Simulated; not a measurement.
# Si3B2: a trial structure relaxed, part 3 of 4

Where does Si3B2 go from the start given, Th3Ga2 type (P4/mbm, No. 127)?

DFT PBE, scalar-relativistic, plane waves, PAW.

### Step 4. Full relaxation (candidate A)

The input, input.yaml:

```yaml
crystal:
  lattice:
    - [5.8947461729, 0.0, 0.0]
    - [0.0, 5.8947461729, 0.0]
    - [0.0, 0.0, 3.0400317441]
  atoms:
    - { symbol: Si, position: [0.0, 0.0, 0.0] }
    - { symbol: Si, position: [0.5, 0.5, 0.0] }
    - { symbol: Si, position: [0.1862109396, 0.6862109396, 0.5] }
    - { symbol: Si, position: [0.3137890604, 0.1862109396, 0.5] }
    - { symbol: Si, position: [0.8137890604, 0.3137890604, 0.5] }
    - { symbol: Si, position: [0.6862109396, 0.8137890604, 0.5] }
    - { symbol: B, position: [0.3958630456, 0.8958630456, 0.0] }
    - { symbol: B, position: [0.1041369544, 0.3958630456, 0.0] }
    - { symbol: B, position: [0.6041369544, 0.1041369544, 0.0] }
    - { symbol: B, position: [0.8958630456, 0.6041369544, 0.0] }
basis:
  ecutwfc: 420
kpoints:
  mp_grid: { grid: [6, 6, 12] }
hamiltonian:
  xc: pbe
scf:
  occupations: { method: gaussian, width: 0.1 }
output:
  forces: true
  stress: true
  eigenvalues: true
relax:
  adjacent_minimum: "off"
  f_tol: 0.01
  max_steps: 80
  cell: { stress_tol: 0.05 }
```

Command:

```sh
$ dft run input.yaml --threads 1 --pin off --max-ram 2560MiB --backend cpu --events-out ev --progress --plain --runs-dir out
```

Standard output:

```text
Warning: RAYON_NUM_THREADS=1 ignored (pool sized by the plan → 1); use --threads N
Engine: dft, aarch64-unknown-linux-gnu
Pseudopotentials: kind: paw
Pseudopotential: Si, paw, valence charge 4, recommended cutoff 420 eV (normal), Si.paw
Pseudopotential: B, paw, valence charge 3, recommended cutoff 420 eV (normal), B.paw
Functional definition: PBE
  parameter kappa = 0.804
  parameter beta = 0.06672455060314922
  exchange = pbe_x(kappa = kappa, mu = beta*pi^2/3)
  correlation = pbe_c(beta = beta)
Crystal: 10 atoms, lattice volume = 105.635 Å³
Basis set: ecut = 420 eV, 2023 PW (Γ), exchange–correlation on 80×80×48 points (8 copies of the dense FFT grid, shifted against one another)
Bands: 28, of which v1, the nominal top of the filled ones, is band 18 counted from 1 (17 counted from 0)
Symmetry: 16 space group operations
Space group: P4/mbm (ITA 127), of the structure as read, at distance tolerance 4.7e-5 Å
k-points: 70 of 432
Non-local potential: Si, projectors of the file, l = 0: 2, l = 1: 2, l = 2: 2
Non-local potential: B, projectors of the file, l = 0: 2, l = 1: 2, l = 2: 1
PAW form: soft (Blöchl's): semilocal exchange-correlation on the pseudo side does not see the compensation charge
PAW one-centre angular grid: Si, 110 points (default); XC on 64 Gauss nodes
PAW one-centre angular grid: B, 110 points (default); XC on 64 Gauss nodes
Initial density: superposition of atomic densities (neutral atoms: chi_scale 0, normalization atom), corrected by the library's trained network
Initial wavefunctions: pseudopotential atomic-orbital guess
Functional: x = pbe(κ = 0.804, μ = 0.2195149727645171), c = pbe(β = 0.06672455060314922)
SCF iter   1: F=—  HF=-4430.934566 eV  |F-HF|=—  |Δ(HF+E_count)|=         —  Δρ=4.02e-3  dr2=2.25e-2  ethr=1.77e-3  ⟨swp⟩=6.6  Hψ=10363  notcnv=0  defer=11
preconditioner: auto → Kerker (q_TF=auto, 2.280 Å⁻¹)  [metal: Δε(μ)=0.007 eV  Ē_g=9.188 eV  σ=0.100 eV  W_gap=0.04  n_scr=14 (ndim 8)  ℏωp=21.7 eV  f_vac=0.000  D(μ)=4.55/eV (n_scr^D=38)]
SCF iter   2: F=—  HF=-4430.930080 eV  |F-HF|=—  |Δ(HF+E_count)|=   4.49e-3  Δρ=2.09e-3  dr2=5.56e-3  ethr=6.26e-5  ⟨swp⟩=1.2  Hψ=2764  notcnv=0  defer=18
SCF iter   3: F=—  HF=-4430.928711 eV  |F-HF|=—  |Δ(HF+E_count)|=   1.37e-3  Δρ=3.50e-4  dr2=1.32e-4  ethr=1.54e-5  ⟨swp⟩=2.5  Hψ=2915  notcnv=0  defer=18
SCF iter   4: F=—  HF=-4430.928676 eV  |F-HF|=—  |Δ(HF+E_count)|=   3.46e-5  Δρ=4.74e-5  dr2=2.37e-6  ethr=3.66e-7  ⟨swp⟩=2.6  Hψ=2895  notcnv=0  defer=18
SCF iter   5: F=—  HF=-4430.928622 eV  |F-HF|=—  |Δ(HF+E_count)|=   5.42e-5  Δρ=6.90e-6  dr2=5.27e-8  ethr=6.59e-9  ⟨swp⟩=2.6  Hψ=2975  notcnv=0  defer=18
SCF iter   6: F=-4430.928622 eV  HF=-4430.928622 eV  |F-HF|=8.55e-11  |Δ(HF+E_count)|=   6.67e-9  Δρ=8.76e-7  dr2=4.69e-10  ethr=1.46e-10  ⟨swp⟩=7.1  Hψ=8704  notcnv=0
SCF 1 converged in 6 iterations: F = -4430.928622 eV  dr2 = 4.69e-10
relax step   1: F+E_penalty+E_count = -4430.92862195 eV  Δ(F+E_penalty+E_count) = +0.000e0 eV  max|allowed force component| = 1.401e-1 eV/Å  Δτ_max = 0.0000 Å  P = +0.217 GPa  Ω = 105.635 Å³  (6 SCF iters, dr2 threshold 1.00e-7 eV, accepted)
Crystal: 10 atoms, lattice volume = 105.717 Å³
Basis set: ecut = 420 eV, 2047 PW (Γ), exchange–correlation on 80×80×48 points (8 copies of the dense FFT grid, shifted against one another)
Initial density: handed on by an earlier stage of this run
Initial wavefunctions: those handed on with the density
iter 1 solved again at ethr=2.40e-5 eV; its pass at ethr=3.10e-3 eV (dr2=8.65e-3 eV) is discarded
SCF iter   1: F=—  HF=-4431.030817 eV  |F-HF|=—  |Δ(HF+E_count)|=         —  Δρ=2.70e-3  dr2=8.66e-3  ethr=2.40e-5  ⟨swp⟩=1.6  Hψ=11594  notcnv=0
preconditioner: auto → Kerker (q_TF=auto, 2.280 Å⁻¹)  [metal: Δε(μ)=0.017 eV  Ē_g=9.194 eV  σ=0.100 eV  W_gap=0.10  n_scr=14 (ndim 8)  ℏωp=21.7 eV  f_vac=0.000  D(μ)=3.62/eV (n_scr^D=30)]
SCF iter   2: F=—  HF=-4431.029383 eV  |F-HF|=—  |Δ(HF+E_count)|=   1.43e-3  Δρ=1.61e-3  dr2=2.98e-3  ethr=2.40e-5  ⟨swp⟩=1.0  Hψ=1960  notcnv=0
SCF iter   3: F=—  HF=-4431.028733 eV  |F-HF|=—  |Δ(HF+E_count)|=   6.49e-4  Δρ=1.44e-4  dr2=1.46e-5  ethr=8.27e-6  ⟨swp⟩=2.5  Hψ=3166  notcnv=0
SCF iter   4: F=—  HF=-4431.028682 eV  |F-HF|=—  |Δ(HF+E_count)|=   5.12e-5  Δρ=2.83e-5  dr2=5.93e-7  ethr=2.78e-9  ⟨swp⟩=7.1  Hψ=9315  notcnv=0
SCF iter   5: F=-4431.028682 eV  HF=-4431.028682 eV  |F-HF|=9.23e-10  |Δ(HF+E_count)|=   1.82e-9  Δρ=3.50e-6  dr2=9.58e-9  ethr=1.65e-9  ⟨swp⟩=2.0  Hψ=5461  notcnv=0
SCF 2 converged in 5 iterations: F = -4431.028682 eV  dr2 = 9.58e-9
relax step   2: F+E_penalty+E_count = -4431.02868226 eV  Δ(F+E_penalty+E_count) = -1.001e-1 eV  max|allowed force component| = 2.496e-1 eV/Å  Δτ_max = 0.0101 Å  P = -0.742 GPa  Ω = 105.717 Å³  energy of the carried Pulay correction = -5.744e-5 eV  (5 SCF iters, dr2 threshold 1.00e-6 eV, accepted)
Crystal: 10 atoms, lattice volume = 103.989 Å³
Basis set: ecut = 420 eV, 2063 PW (Γ), exchange–correlation on 80×80×48 points (8 copies of the dense FFT grid, shifted against one another)
iter 1 solved again at ethr=1.50e-4 eV; its pass at ethr=3.10e-3 eV (dr2=5.41e-2 eV) is discarded
SCF iter   1: F=—  HF=-4431.144649 eV  |F-HF|=—  |Δ(HF+E_count)|=         —  Δρ=7.09e-3  dr2=5.82e-2  ethr=1.50e-4  ⟨swp⟩=1.1  Hψ=12333  notcnv=0
preconditioner: auto → Kerker (q_TF=auto, 2.286 Å⁻¹)  [metal: Δε(μ)=0.018 eV  Ē_g=9.334 eV  σ=0.100 eV  W_gap=0.10  n_scr=22 (ndim 8)  ℏωp=21.8 eV  f_vac=0.000  D(μ)=3.17/eV (n_scr^D=22)]
SCF iter   2: F=—  HF=-4431.132378 eV  |F-HF|=—  |Δ(HF+E_count)|=   1.23e-2  Δρ=4.04e-3  dr2=1.80e-2  ethr=1.50e-4  ⟨swp⟩=1.0  Hψ=1960  notcnv=0
SCF iter   3: F=—  HF=-4431.127180 eV  |F-HF|=—  |Δ(HF+E_count)|=   5.20e-3  Δρ=4.28e-4  dr2=1.32e-4  ethr=5.01e-5  ⟨swp⟩=2.5  Hψ=3175  notcnv=0
SCF iter   4: F=—  HF=-4431.127158 eV  |F-HF|=—  |Δ(HF+E_count)|=   2.21e-5  Δρ=7.48e-5  dr2=3.86e-6  ethr=3.66e-7  ⟨swp⟩=2.0  Hψ=2973  notcnv=0
SCF iter   5: F=-4431.127158 eV  HF=-4431.127158 eV  |F-HF|=7.29e-10  |Δ(HF+E_count)|=   2.24e-7  Δρ=6.69e-6  dr2=3.27e-8  ethr=2.78e-9  ⟨swp⟩=6.6  Hψ=8732  notcnv=0
SCF 3 converged in 5 iterations: F = -4431.127158 eV  dr2 = 3.27e-8
relax step   3: F+E_penalty+E_count = -4431.12715765 eV  Δ(F+E_penalty+E_count) = -9.848e-2 eV  max|allowed force component| = 2.187e-1 eV/Å  Δτ_max = 0.0560 Å  P = +1.029 GPa  Ω = 103.989 Å³  energy of the carried Pulay correction = +1.158e-3 eV  (5 SCF iters, dr2 threshold 1.00e-6 eV, accepted)
[... from here on, the SCF cycles and remarks between the steps are left out ...]
relax step   4: F+E_penalty+E_count = -4431.27626681 eV  Δ(F+E_penalty+E_count) = -1.491e-1 eV  max|allowed force component| = 1.934e-1 eV/Å  Δτ_max = 0.1121 Å  P = +0.238 GPa  Ω = 105.977 Å³  energy of the carried Pulay correction = -2.385e-4 eV  (5 SCF iters, dr2 threshold 1.00e-6 eV, accepted)
relax step   5: F+E_penalty+E_count = -4431.43186916 eV  Δ(F+E_penalty+E_count) = -1.556e-1 eV  max|allowed force component| = 2.433e-1 eV/Å  Δτ_max = 0.1226 Å  P = +1.300 GPa  Ω = 107.334 Å³  energy of the carried Pulay correction = -1.177e-3 eV  (5 SCF iters, dr2 threshold 1.00e-6 eV, accepted)
relax step   6: F+E_penalty+E_count = -4431.73271550 eV  Δ(F+E_penalty+E_count) = -3.008e-1 eV  max|allowed force component| = 3.013e-1 eV/Å  Δτ_max = 0.1276 Å  P = +0.583 GPa  Ω = 109.739 Å³  energy of the carried Pulay correction = -2.810e-3 eV  (5 SCF iters, dr2 threshold 1.00e-6 eV, accepted)
relax step   7: F+E_penalty+E_count = -4432.15675075 eV  Δ(F+E_penalty+E_count) = -4.240e-1 eV  max|allowed force component| = 3.804e-1 eV/Å  Δτ_max = 0.1436 Å  P = -0.129 GPa  Ω = 112.162 Å³  energy of the carried Pulay correction = -4.420e-3 eV  (5 SCF iters, dr2 threshold 1.00e-6 eV, accepted)
relax step   8: F+E_penalty+E_count = -4432.49774924 eV  Δ(F+E_penalty+E_count) = -3.410e-1 eV  max|allowed force component| = 4.576e-1 eV/Å  Δτ_max = 0.1221 Å  P = +1.619 GPa  Ω = 111.786 Å³  energy of the carried Pulay correction = -4.173e-3 eV  (5 SCF iters, dr2 threshold 1.00e-6 eV, accepted)
relax step   9: F+E_penalty+E_count = -4432.90713721 eV  Δ(F+E_penalty+E_count) = -4.094e-1 eV  max|allowed force component| = 3.723e-1 eV/Å  Δτ_max = 0.1960 Å  P = -2.704 GPa  Ω = 115.939 Å³  energy of the carried Pulay correction = -6.860e-3 eV  (5 SCF iters, dr2 threshold 1.00e-6 eV, accepted)
relax step  10: F+E_penalty+E_count = -4433.20557992 eV  Δ(F+E_penalty+E_count) = -2.984e-1 eV  max|allowed force component| = 1.954e-1 eV/Å  Δτ_max = 0.1954 Å  P = -0.774 GPa  Ω = 114.506 Å³  energy of the carried Pulay correction = -5.944e-3 eV  (5 SCF iters, dr2 threshold 1.00e-6 eV, accepted)
relax step  11: F+E_penalty+E_count = -4433.24747270 eV  Δ(F+E_penalty+E_count) = -4.189e-2 eV  max|allowed force component| = 9.797e-2 eV/Å  Δτ_max = 0.0424 Å  P = -0.168 GPa  Ω = 114.105 Å³  energy of the carried Pulay correction = -5.686e-3 eV  (5 SCF iters, dr2 threshold 1.00e-6 eV, accepted)
relax step  12: F+E_penalty+E_count = -4433.25735837 eV  Δ(F+E_penalty+E_count) = -9.886e-3 eV  max|allowed force component| = 1.924e-2 eV/Å  Δτ_max = 0.0440 Å  P = -0.113 GPa  Ω = 114.277 Å³  energy of the carried Pulay correction = -5.796e-3 eV  (5 SCF iters, dr2 threshold 6.00e-7 eV, accepted)
relax step  13: F+E_penalty+E_count = -4433.25771097 eV  Δ(F+E_penalty+E_count) = -3.526e-4 eV  max|allowed force component| = 7.316e-3 eV/Å  Δτ_max = 0.0050 Å  P = -0.021 GPa  Ω = 114.152 Å³  energy of the carried Pulay correction = -5.716e-3 eV  (4 SCF iters, dr2 threshold 8.53e-8 eV, accepted)
relax step  14: F+E_penalty+E_count = -4433.42834393 eV  Δ(F+E_penalty+E_count) = -1.706e-1 eV  max|allowed force component| = 2.717e-2 eV/Å  Δτ_max = 0.0000 Å  P = +0.814 GPa  Ω = 114.152 Å³  stress off target by 2.39e0 GPa  SCF on the basis re-selected at this cell (its energy is not comparable with the rows above)  (6 SCF iters)
relax step  15: F+E_penalty+E_count = -4433.43394135 eV  Δ(F+E_penalty+E_count) = -5.597e-3 eV  max|allowed force component| = 2.558e-2 eV/Å  Δτ_max = 0.0019 Å  P = -0.159 GPa  Ω = 114.961 Å³  energy of the carried Pulay correction = -4.964e-4 eV  (4 SCF iters, dr2 threshold 1.00e-6 eV, accepted)
relax step  16: F+E_penalty+E_count = -4433.43426400 eV  Δ(F+E_penalty+E_count) = -3.227e-4 eV  max|allowed force component| = 9.998e-4 eV/Å  Δτ_max = 0.0024 Å  P = +0.018 GPa  Ω = 114.807 Å³  energy of the carried Pulay correction = -3.951e-4 eV  (4 SCF iters, dr2 threshold 1.98e-7 eV, accepted)
iter 1 solved again at ethr=4.74e-7 eV; its pass at ethr=3.10e-3 eV (dr2=1.70e-4 eV) is discarded
SCF iter   1: F=—  HF=-4433.434725 eV  |F-HF|=—  |Δ(HF+E_count)|=         —  Δρ=1.71e-5  dr2=6.28e-8  ethr=4.74e-7  ⟨swp⟩=3.0  Hψ=15328  notcnv=0
eigensolver tolerance schedule: the retry pair's looser diagonalisation over-reported the residual by 2713.57 of it (diagonalisation noise at 0.71 of the residual, at the tolerance the schedule requests for it); recorded, not acted on — ethr = c·dr2/N_el stays at c = 1.0e-1
preconditioner: auto → Kerker (q_TF=auto, 2.249 Å⁻¹)  [metal: Δε(μ)=0.033 eV  Ē_g=8.769 eV  σ=0.100 eV  W_gap=0.18  n_scr=18 (ndim 8)  ℏωp=20.8 eV  f_vac=0.000  D(μ)=3.13/eV (n_scr^D=18)]
SCF iter   2: F=—  HF=-4433.434708 eV  |F-HF|=—  |Δ(HF+E_count)|=   1.63e-5  Δρ=9.11e-6  dr2=1.71e-8  ethr=1.74e-10  ⟨swp⟩=2.7  Hψ=3551  notcnv=0
SCF iter   3: F=—  HF=-4433.434708 eV  |F-HF|=—  |Δ(HF+E_count)|=   5.92e-8  Δρ=2.94e-6  dr2=2.67e-9  ethr=4.74e-11  ⟨swp⟩=2.0  Hψ=3223  notcnv=0
SCF iter   4: F=-4433.434708 eV  HF=-4433.434708 eV  |F-HF|=2.82e-11  |Δ(HF+E_count)|=   5.71e-9  Δρ=3.49e-7  dr2=8.23e-11  ethr=1.00e-12  ⟨swp⟩=4.3  Hψ=8569  notcnv=0
SCF 17 converged in 4 iterations: F = -4433.434708 eV  dr2 = 8.23e-11
relax step  17: F+E_penalty+E_count = -4433.43470848 eV  Δ(F+E_penalty+E_count) = -4.445e-4 eV  max|allowed force component| = 1.031e-3 eV/Å  Δτ_max = 0.0000 Å  P = +0.023 GPa  Ω = 114.807 Å³  stress off target by 3.56e-2 GPa  SCF on the basis re-selected at this cell (its energy is not comparable with the rows above)  (4 SCF iters)
basis re-selected at this cell: Δ(F+E_penalty+E_count) = -4.445e-4 eV, ΔP = +0.004 GPa vs the last step (what re-selecting the basis moved, of the pressure what is left beyond the Pulay correction that the steps carried, after the strain that the cell walked since its last selection, with what the two solves' SCF thresholds leave and, on support functions, any second-order correction that the steps lacked; it is no measure of the basis error at this ecutwfc). This SCF's stress stands 3.56e-2 GPa from its target on what of the cell is left free (relax.cell.stress_tol is 5.00e-2 GPa) and its largest allowed force component is 1.03e-3 eV/Å (relax.f_tol is 1.00e-2 eV/Å): within both
SCF converged after 4 iterations
Free energy (F): -4433.434708 eV
Harris-Foulkes:  -4433.434708 eV  (|F-HF|=2.82e-11)
Internal energy: -4433.419071 eV  (E = F + TS)
E sigma→0 (E₀):  -4433.426890 eV
Entropy (-TS):   -0.015638 eV (-1.564 meV/atom)
Fermi energy:    10.277303 eV
--- Per-component energies (eV) ---
  E_band       = 162.998425
  E_kinetic    = 442.643013
  E_local      = -85.373745  (includes V_loc(G=0)·N_el)
  E_nonlocal   = 198.570014
  E_hartree    = 35.091210
  E_xc         = -464.114821
  E_vxc        = -439.335373  (∫ρ·V_xc dr)
  E_paw        = -3388.909466  (= ΣΔE_a)
  E_vpaw       = -23.687895  (= ΣTr[D̂ρ^β])
  E_aug_tail   = 0.000029  (compensation charges beyond the density's cutoff)
  E_ewald      = -1171.325304
  E_smearing   = -0.015638  (= −TS)
  E_closure    = -0.000000  (closes the sum)
  Σ components = -4433.434708   (vs F -4433.434708, Δ=0.00e0)
--- Forces (eV/Å), atoms counted from 1 ---
  atom   1  Si    -0.00000000     0.00000000     0.00000000
  atom   2  Si     0.00000000     0.00000000     0.00000000
  atom   3  Si    -0.00072760    -0.00072760     0.00000000
  atom   4  Si     0.00072760    -0.00072760     0.00000000
  atom   5  Si     0.00072760     0.00072760     0.00000000
  atom   6  Si    -0.00072760     0.00072760     0.00000000
  atom   7  B     -0.00103103    -0.00103103     0.00000000
  atom   8  B      0.00103103    -0.00103103     0.00000000
  atom   9  B      0.00103103     0.00103103     0.00000000
  atom  10  B     -0.00103103     0.00103103     0.00000000
  max |Σ_I F_I| component: 1.39e-17 eV/Å
--- Stress (GPa, compression-positive) ---
        0.035595       0.000000       0.000000
        0.000000       0.035595       0.000000
        0.000000       0.000000      -0.002956
  P = ⅓ Tr σ = 0.0227 GPa (0.227 kbar)
--- Band table (eV; the first three rows and the last of 70) ---
  k-point 0: bands = ["-4.2924", "0.1495", "0.5446", "0.5446", "0.7956", "3.3411", "3.8681", "5.1218", "5.1218", "5.1262", "5.7368", "6.5794", "7.6131", "7.6131", "7.7722", "8.4768", "8.4768", "9.1523", "9.4168", "12.0470", "12.2494", "12.2494", "12.3949", "12.9953", "13.0162", "14.9017", "14.9017", "14.9997"]
  k-point 1: bands = ["-4.2368", "0.1998", "0.5983", "0.5983", "0.8456", "2.3529", "4.8757", "5.1693", "5.1693", "5.2423", "5.7813", "5.9965", "6.8712", "6.8712", "8.0372", "8.3262", "9.1559", "9.1559", "10.6304", "11.5088", "11.9939", "11.9939", "12.4244", "12.7724", "13.4141", "15.2054", "15.3749", "15.3749"]
  k-point 2: bands = ["-4.0701", "0.3505", "0.7592", "0.7592", "0.9932", "1.2343", "5.0769", "5.2389", "5.3092", "5.3092", "5.8637", "5.8637", "5.9418", "6.3983", "6.9105", "9.0049", "9.6670", "9.6670", "10.6718", "11.9209", "11.9209", "12.0514", "12.5088", "12.5279", "13.8330", "15.7916", "16.1907", "16.1907"]
  k-point 69: bands = ["-0.3033", "-0.3033", "-0.1067", "-0.1067", "0.0591", "0.0591", "0.9338", "0.9338", "7.4178", "7.4178", "7.9458", "7.9458", "8.0092", "8.0092", "9.3846", "9.3846", "9.8088", "9.8088", "10.5945", "10.5945", "11.9631", "11.9631", "12.2517", "12.2517", "13.9023", "13.9023", "15.9122", "15.9122"]
--- Relaxed structure (15 steps of the walk, 15 accepted, 2 SCFs on fresh bases) ---
  F+E_penalty+E_count = -4433.43470848 eV   max|allowed force component| = 1.031e-3 eV/Å   (the final SCF, on the basis selected at the relaxed cell)
  cell:  # Å, volume = 114.8074 Å³
    - [5.272909086053158, 1.2158159935885337e-33, 0.0]
    - [1.6961383614259793e-33, 5.272909086053158, 0.0]
    - [0.0, 0.0, 4.1292316108455545]
  atoms:
    - { symbol: Si, position: [2.096766239597749e-19, 1.9864101217241914e-19, 0.0] }
    - { symbol: Si, position: [0.5, 0.5, 0.0] }
    - { symbol: Si, position: [0.32501755287199346, 0.8250175528719933, 0.5] }
    - { symbol: Si, position: [0.17498244712800654, 0.32501755287199346, 0.5] }
    - { symbol: Si, position: [0.6749824471280067, 0.1749824471280065, 0.5] }
    - { symbol: Si, position: [0.8250175528719933, 0.6749824471280067, 0.5] }
    - { symbol: B, position: [0.38678002845989856, 0.8867800284598987, 0.0] }
    - { symbol: B, position: [0.11321997154010154, 0.38678002845989856, 0.0] }
    - { symbol: B, position: [0.6132199715401015, 0.11321997154010154, 0.0] }
    - { symbol: B, position: [0.8867800284598987, 0.6132199715401015, 0.0] }
```

It took 3.2 min on 1 thread of Arm Neoverse V2, shared host; peak memory 0.46 GiB.

Relaxation path:

| step | E - E(step 1) (eV/cell) | largest force component (eV/Å) | pressure (GPa) | volume (Å³) |
| --- | --- | --- | --- | --- |
| 1 | 0.0000 | 0.1401 | 0.22 | 105.64 |
| 2 | -0.1001 | 0.2496 | -0.74 | 105.72 |
| 3 | -0.1985 | 0.2187 | 1.03 | 103.99 |
| 4 | -0.3476 | 0.1934 | 0.24 | 105.98 |
| 5 | -0.5032 | 0.2433 | 1.30 | 107.33 |
| 6 | -0.8041 | 0.3013 | 0.58 | 109.74 |
| 7 | -1.2281 | 0.3804 | -0.13 | 112.16 |
| 8 | -1.5691 | 0.4576 | 1.62 | 111.79 |
| 9 | -1.9785 | 0.3723 | -2.70 | 115.94 |
| 10 | -2.2770 | 0.1954 | -0.77 | 114.51 |
| 11 | -2.3189 | 0.0980 | -0.17 | 114.11 |
| 12 | -2.3287 | 0.0192 | -0.11 | 114.28 |
| 13 | -2.3291 | 0.0073 | -0.02 | 114.15 |
| 14 | -2.4997 | 0.0272 | 0.81 | 114.15 |
| 15 | -2.5053 | 0.0256 | -0.16 | 114.96 |
| 16 | -2.5056 | 0.0010 | 0.02 | 114.81 |
| 17 | -2.5061 | 0.0010 | 0.02 | 114.81 |

Step 1 is the start. Steps 14, 17 each repeat the geometry before them on a plane-wave basis chosen anew, so the energy can jump there without any move.

|  | before | after | change |
| --- | --- | --- | --- |
| a (Å) | 5.895 | 5.273 | -10.5 % |
| b (Å) | 5.895 | 5.273 | -10.5 % |
| c (Å) | 3.040 | 4.129 | +35.8 % |
| volume (Å³/atom) | 10.56 | 11.48 | +8.7 % |
| shortest distance (Å) | 1.736 | 1.689 | -2.7 % |
| space group (0.01 Å) | P4/mbm | P4/mbm | same |

The run keeps the 16 symmetry operations of the start, so it could not have lowered the symmetry.

### Step 5. A run with other settings

The input, input.yaml:

```yaml
crystal:
  lattice:
    - [5.2729090861, 0.0, 0.0]
    - [0.0, 5.2729090861, 0.0]
    - [0.0, 0.0, 4.1292316108]
  atoms:
    - { symbol: Si, position: [0.0, 0.0, 0.0] }
    - { symbol: Si, position: [0.5, 0.5, 0.0] }
    - { symbol: Si, position: [0.3250175529, 0.8250175529, 0.5] }
    - { symbol: Si, position: [0.1749824471, 0.3250175529, 0.5] }
    - { symbol: Si, position: [0.6749824471, 0.1749824471, 0.5] }
    - { symbol: Si, position: [0.8250175529, 0.6749824471, 0.5] }
    - { symbol: B, position: [0.3867800285, 0.8867800285, 0.0] }
    - { symbol: B, position: [0.1132199715, 0.3867800285, 0.0] }
    - { symbol: B, position: [0.6132199715, 0.1132199715, 0.0] }
    - { symbol: B, position: [0.8867800285, 0.6132199715, 0.0] }
basis:
  ecutwfc: 420
kpoints:
  mp_grid: { grid: [6, 6, 12] }
hamiltonian:
  xc: pbe
scf:
  occupations: { method: gaussian, width: 0.1 }
  max_iter: 75
output:
  forces: true
  eigenvalues: true
  stress: true
total_charge: 4
```

Command:

```sh
$ dft run input.yaml --threads 1 --pin off --max-ram 2560MiB --backend cpu --events-out ev --progress --plain --runs-dir out
```

Standard output, shortened:

```text
Warning: RAYON_NUM_THREADS=1 ignored (pool sized by the plan → 1); use --threads N
[...]
[... 4 set-up lines as earlier in the session ...]
[...]
Crystal: 10 atoms, lattice volume = 114.807 Å³
[...]
  atom   5  Si     0.26262132     0.26262132    -0.00000000
  atom   6  Si    -0.26262132     0.26262132     0.00000000
  atom   7  B     -0.17364288    -0.17364288     0.00000000
  atom   8  B      0.17364288    -0.17364288     0.00000000
[...]
--- Stress (GPa, compression-positive) ---
       28.283811       0.000000       0.000000
        0.000000      28.283811      -0.000000
        0.000000      -0.000000      29.187581
  P = ⅓ Tr σ = 28.5851 GPa (285.851 kbar)
--- Band table (eV; the first three rows and the last of 70) ---
[... band rows left out ...]
[...]
```

It took 12 s on 1 thread of Arm Neoverse V2, shared host; peak memory 0.43 GiB.

### Step 6. Checking the result

The run converged and reported no error. It gives a pressure of 29 GPa, far from the sound run.

Look at the input: total_charge is 4. The typed charge changes the electron count, so this is no longer the system that was meant.

To undo it: delete total_charge (the default then holds).

| run | ending | energy change | pressure (GPa) | gap (eV) | force (eV/Å) | cycles | time |
| --- | --- | --- | --- | --- | --- | --- | --- |
| step 4 | converged | - | 0.0 | 0.00 | 0.00 | - | 3.2 min |
| altered | converged | not comparable | 28.6 | 0.00 | 0.37 | 7 | 12 s |

Total energies don't compare across a change of charge; the pressure goes from 0.0 to 28.6 GPa and the largest force goes from 0.00 to 0.37 eV/Å. A charged periodic cell is neutralised by a uniform background, so its energy and pressure also depend on the cell's size.

(Continued in part 4 of 4.)
